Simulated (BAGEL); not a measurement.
**TiO2 (titanium dioxide): HF/6-31G(d) (density fitting with qzvpp-jkfit, spherical functions)**

What is the vertical ionisation energy of TiO2 (titanium dioxide) at HF/6-31G* (density fitting with qzvpp-jkfit, spherical functions)? 

The results are computed with BAGEL 1.2.2.

1 further run of the same task is left out (it didn't finish).

## 1. The molecule

TiO2: 3 atoms, total charge 0, spin state singlet. SMILES: `[O]=[Ti]=[O]`. The shape is that of a PBE0-D4/def2-TZVP optimisation.

Bond lengths: O1–Ti2 1.628 Å, Ti2–O3 1.628 Å. Angles: O1–Ti2–O3 111.8°.

## 2. The energy at HF/6-31G(d) (density fitting with qzvpp-jkfit, spherical functions)

job.json reads:

```json
{ "bagel": [

{
  "title": "molecule",
  "basis": "6-31gs.json",
  "df_basis": "qzvpp-jkfit",
  "angstrom": "true",
  "geometry": [
    { "atom": "O", "xyz": [       0.921000,       0.928800,       0.444600 ] },
    { "atom": "Ti", "xyz": [       0.135000,      -0.492000,       0.331600 ] },
    { "atom": "O", "xyz": [      -1.056100,      -0.436800,      -0.776200 ] }
  ]
},

{ "title": "hf" },

{ "title": "print", "file": "orbitals.molden", "orbitals": "true" }

]}
```

The basis set 6-31G* is read from a file made from the Basis Set Exchange's data (not shown).

Run with:

```console
$ BAGEL_NUM_THREADS=1 BAGEL job.json > job.out
```

What it wrote:

```text
* using 1 threads per process

  ===============================================================
  ===============================================================

  *** Geometry ***

  { "atom" : "O", "xyz" : [      1.740438,      1.755178,      0.840172 ] },
  { "atom" : "Ti", "xyz" : [      0.255113,     -0.929745,      0.626633 ] },
  { "atom" : "O", "xyz" : [     -1.995740,     -0.825432,     -1.466805 ] },

  Number of auxiliary basis functions:      418

  Since a DF basis is specified, we compute 2- and 3-index integrals:
    o Being stored without compression. Storage requirement is 0.013 GB

  Number of basis functions:       62
  Number of electrons      :       38

    * METHOD: MOLECULE                             0.18

  *** RHF ***

  === Nuclear Repulsion ===
   127.0099190101

      * DIIS with orbital gradients will be used.

  === RHF iteration (6-31gs.json) ===
      0       -997.10963533          0.05061556           0.03
      1       -988.03989392          0.22298240           0.03
      2       -997.94186026          0.01894928           0.03
      3       -998.02616318          0.00486149           0.03
      4       -998.03228144          0.00114543           0.03
      5       -998.03284646          0.00025966           0.03
      6       -998.03294224          0.00013348           0.03
      7       -998.03296811          0.00005724           0.03
      8       -998.03297244          0.00003410           0.03
      9       -998.03297387          0.00002283           0.03
     10       -998.03297436          0.00001557           0.03
     11       -998.03297460          0.00000827           0.03
     12       -998.03297466          0.00000312           0.03
     13       -998.03297467          0.00000148           0.03
     14       -998.03297468          0.00000089           0.03
     15       -998.03297468          0.00000064           0.03
     16       -998.03297468          0.00000032           0.03
     17       -998.03297468          0.00000026           0.03
     18       -998.03297468          0.00000012           0.03
     19       -998.03297468          0.00000006           0.03
     20       -998.03297468          0.00000003           0.03
     21       -998.03297468          0.00000002           0.03
     22       -998.03297468          0.00000002           0.03
     23       -998.03297468          0.00000001           0.03
     24       -998.03297468          0.00000001           0.03
    * SCF iteration converged.

    * Permanent dipole moment:
           (   -0.699699,     2.549897,    -1.718461) a.u.

    * METHOD: HF                                   0.85

    * METHOD: PRINT                                0.01

  ===============================================================
```

Run time: 1.2 s. Hardware: 1 thread of Arm Neoverse V1, shared host; peak memory 0.082 GiB.

## 3. The doublet cation

Edit job.json of step 2 so:

```diff
@@ -6,3 +6,3 @@
   "df_basis": "qzvpp-jkfit",
-  "angstrom": "true",
+  "angstrom": true,
   "geometry": [
@@ -14,5 +14,13 @@
 
-{ "title": "hf" },
+{
+  "title": "uhf",
+  "charge": 1,
+  "nopen": 1
+},
 
-{ "title": "print", "file": "orbitals.molden", "orbitals": "true" }
+{
+  "title": "print",
+  "file": "orbitals.molden",
+  "orbitals": true
+}
```

The basis set 6-31G* is read from a file made from the Basis Set Exchange's data (not shown).

Run with:

```console
$ BAGEL_NUM_THREADS=1 BAGEL job.json > job.out
```

What it wrote:

```text
* using 1 threads per process

  ===============================================================
  ===============================================================

  *** Geometry ***

  { "atom" : "O", "xyz" : [      1.740438,      1.755178,      0.840172 ] },
  { "atom" : "Ti", "xyz" : [      0.255113,     -0.929745,      0.626633 ] },
  { "atom" : "O", "xyz" : [     -1.995740,     -0.825432,     -1.466805 ] },

  Number of auxiliary basis functions:      418

  Since a DF basis is specified, we compute 2- and 3-index integrals:
    o Being stored without compression. Storage requirement is 0.013 GB

  Number of basis functions:       62
  Number of electrons      :       38

    * METHOD: MOLECULE                             0.17

  *** Open-shell HF ***

  === Nuclear Repulsion ===
   127.0099190101

      * DIIS with orbital gradients will be used.

  === UHF iteration (6-31gs.json) ===
      0       -996.99502614          0.08293319           0.06
      1       -992.49736673          0.34758237           0.06
      2       -991.16095636          0.24302813           0.06
      3       -995.85131527          0.20182337           0.06
      4       -997.56280049          0.04904496           0.06
      5       -997.72774101          0.00517887           0.06
      6       -997.74052750          0.00366074           0.07
      7       -997.75026908          0.00235654           0.06
      8       -997.75544370          0.00141802           0.06
      9       -997.75835365          0.00072522           0.06
     10       -997.75869079          0.00053857           0.06
     11       -997.75895809          0.00039473           0.06
     12       -997.75912879          0.00035970           0.06
     13       -997.75942708          0.00031395           0.06
     14       -997.75980427          0.00024296           0.07
     15       -997.76008841          0.00020634           0.07
[... 31 lines of this table left out ...]
     47       -997.76034762          0.00000003           0.06
     48       -997.76034762          0.00000003           0.06
     49       -997.76034762          0.00000003           0.06
     50       -997.76034762          0.00000002           0.06
     51       -997.76034762          0.00000002           0.06
     52       -997.76034762          0.00000002           0.06
     53       -997.76034762          0.00000001           0.06
     54       -997.76034762          0.00000001           0.06
    * SCF iteration converged.

    * S^2 (UHF) is 1.3233

    * Permanent dipole moment:
           (   -0.529900,     1.930791,    -1.301302) a.u.

    * METHOD: UHF                                  3.38

    * METHOD: PRINT                                0.01

  ===============================================================
```

Wall time 3.9 s (1 thread of Arm Neoverse V1, shared host); peak memory 0.082 GiB.

## 4. What came out

Level: HF/6-31G* (density fitting with qzvpp-jkfit, spherical functions).

```
                                          quantity          value
                        singlet TiO2: total energy  -998.03297 Eh
                       singlet TiO2: dipole moment         8.02 D
                         singlet TiO2: HOMO energy      -10.79 eV
                         singlet TiO2: LUMO energy       -0.94 eV
                       singlet TiO2: HOMO–LUMO gap        9.85 eV
                      doublet cation: total energy  -997.76035 Eh
                              doublet cation: ⟨S²⟩          1.323
vertical ionisation energy (to the doublet cation)       7.419 eV
```

In words: The vertical ionisation energy comes to 7.42 eV (716 kJ/mol). The negative HOMO energy of the first species, 10.79 eV, lies 3.37 eV above that difference. ⟨S²⟩ (doublet cation) is 1.32 where a pure doublet has 0.75: the reference is spin-contaminated.
